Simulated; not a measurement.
# Rb6Zn: the cost of one run

Computed with an electronic-structure code (DFT PBE, scalar-relativistic, plane waves, PAW, unless a step's input says otherwise).

### Step 1. The system as given

The structure is cubic, space group Pm-3m (No. 221). Conventional cell: a = 6.378 Å, b = 6.378 Å, c = 6.378 Å, α = 90.00°, β = 90.00°, γ = 90.00°. Around Rb (site symmetry 4mm) lie 5 Rb at 2.57 to 2.69 Å.

Structure file:

```xyz
7
Lattice="6.3780 0.0000 0.0000 0.0000 6.3780 0.0000 0.0000 0.0000 6.3780" Properties=species:S:1:pos:R:3 pbc="T T T"
Rb    0.0000    0.0000    1.9021
Rb    0.0000    0.0000    4.4759
Rb    1.9021    0.0000    0.0000
Rb    4.4759    0.0000    0.0000
Rb    0.0000    1.9021    0.0000
Rb    0.0000    4.4759    0.0000
Zn    3.1890    3.1890    3.1890
```

A structure generator made this guess: species swapped into a database cell of SmB6 (Pm-3m, No. 221), with Zn on the Sm sites and Rb on the B sites. Lengths come from tabulated atomic sizes and are only a guess.

### Step 2. Probe: one point on a coarse mesh

The input, input.yaml:

```yaml
crystal:
  lattice:
    - [6.3779645, 0.0, 0.0]
    - [0.0, 6.3779645, 0.0]
    - [0.0, 0.0, 6.3779645]
  atoms:
    - { symbol: Rb, position: [0.0, 0.0, 0.29822999] }
    - { symbol: Rb, position: [0.0, 0.0, 0.70177001] }
    - { symbol: Rb, position: [0.29822999, 0.0, 0.0] }
    - { symbol: Rb, position: [0.70177001, 0.0, 0.0] }
    - { symbol: Rb, position: [0.0, 0.29822999, 0.0] }
    - { symbol: Rb, position: [0.0, 0.70177001, 0.0] }
    - { symbol: Zn, position: [0.5, 0.5, 0.5] }
basis:
  ecutwfc: 420
kpoints:
  mp_grid: { grid: [4, 4, 4] }
hamiltonian:
  xc: pbe
scf:
  occupations: { method: gaussian, width: 0.1 }
  lower_state_search: "off"
output:
  forces: true
  stress: true
  eigenvalues: true
```

Command:

```console
$ dft run input.yaml --threads 1 --pin off --max-ram 2560MiB --backend cpu --events-out ev --progress --plain --runs-dir out
```

**Question.** How long does this run take on 1 thread of Intel Xeon Platinum 8259CL at 2.50GHz (Skylake/Cascade Lake), shared host, and how much memory does it need?

About 25 s, with a peak of 0.52 GiB.
